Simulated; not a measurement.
# Al11BN12: the cost of one run

All numbers below are computed with an electronic-structure code (DFT PBE, scalar-relativistic, plane waves, PAW).

### 1 Starting point

The cell holds 24 atoms (Al11BN12): a = 6.170 Å, b = 6.170 Å, c = 7.557 Å, α = 90.00°, β = 90.00°, γ = 120.00°.

The sites of an ideal zinc blende lattice, at a guessed lattice constant, take 11 Al, 1 B; 12 N (sublattices apart by semicolons), with a shake of 0.02 Å. Warren-Cowley parameters of the first shell (negative: unlike neighbours preferred): Al-B -0.09. In a cell this small the draw can fall short of the order aimed at.

Its coordinates follow in the input file.

### 2 Relaxing on a coarse mesh

A cheap relaxation: coarse mesh, no symmetry, loose thresholds.

File input.yaml:

```yaml
crystal:
  lattice:
    - [-4.36284354, -4.36284354, 0.0]
    - [0.0, 4.36284354, 4.36284354]
    - [-4.36284354, 4.36284354, -4.36284354]
  atoms:
    - { symbol: B, position: [0.9988610597, 0.4959885397, 0.9961674237] }
    - { symbol: "N", position: [0.3332313571, 0.1648070389, 0.9163663565] }
    - { symbol: "N", position: [0.8369166642, 0.1677902709, 0.9177922246] }
    - { symbol: "N", position: [0.6615718884, 0.3306994675, 0.5831966692] }
    - { symbol: "N", position: [0.1663036904, 0.3319562311, 0.5859657555] }
    - { symbol: "N", position: [0.4953051027, 0.4923652967, 0.2504276239] }
    - { symbol: "N", position: [0.9972893013, 0.4979013342, 0.2510107876] }
    - { symbol: "N", position: [0.3311662734, 0.6676852333, 0.910807789] }
    - { symbol: "N", position: [0.8329019414, 0.6651637364, 0.9180531683] }
    - { symbol: "N", position: [0.6633851726, 0.8347341624, 0.5870887345] }
    - { symbol: "N", position: [0.1681007846, 0.8311928816, 0.5839098873] }
    - { symbol: "N", position: [0.5055939103, 0.004049589, 0.2498525989] }
    - { symbol: "N", position: [0.0048260285, 0.9978362513, 0.2507755682] }
    - { symbol: Al, position: [0.5010158133, 0.0001471239, 0.999792054] }
    - { symbol: Al, position: [0.9969882854, 0.9995942153, 0.9975805867] }
    - { symbol: Al, position: [0.8357292592, 0.163107679, 0.6624211236] }
    - { symbol: Al, position: [0.3318014542, 0.170982479, 0.6683007441] }
    - { symbol: Al, position: [0.6644158563, 0.3321225049, 0.3363326829] }
    - { symbol: Al, position: [0.1650457696, 0.3338413156, 0.3324962332] }
    - { symbol: Al, position: [0.4967688186, 0.4967800924, 0.99622379] }
    - { symbol: Al, position: [0.8324386435, 0.6646659308, 0.6636316795] }
    - { symbol: Al, position: [0.337626013, 0.6727268177, 0.664930088] }
    - { symbol: Al, position: [0.6699999637, 0.8381402248, 0.3344717852] }
    - { symbol: Al, position: [0.1670614781, 0.8358008497, 0.3332458431] }
  symmetry: { detect: false }
basis:
  ecutwfc: 420
kpoints:
  mp_grid: { grid: [3, 3, 2], shift: [0.0, 0.0, 0.5] }
hamiltonian:
  xc: pbe
scf:
  occupations: { method: gaussian, width: 0.1 }
  lower_state_search: "off"
output:
  forces: true
  stress: true
  eigenvalues: true
relax:
  adjacent_minimum: "off"
  f_tol: 0.04
  max_steps: 50
  cell: { stress_tol: 0.3 }
```

Started as:

```bash
$ dft run input.yaml --threads 4 --pin off --max-ram 9216MiB --backend cpu --events-out ev --progress --plain --runs-dir out
```

Q: Estimate wall time and peak memory on 4 threads of AMD EPYC 9R45 (Zen 5), shared host.

About 11 s, with a peak of 0.78 GiB.
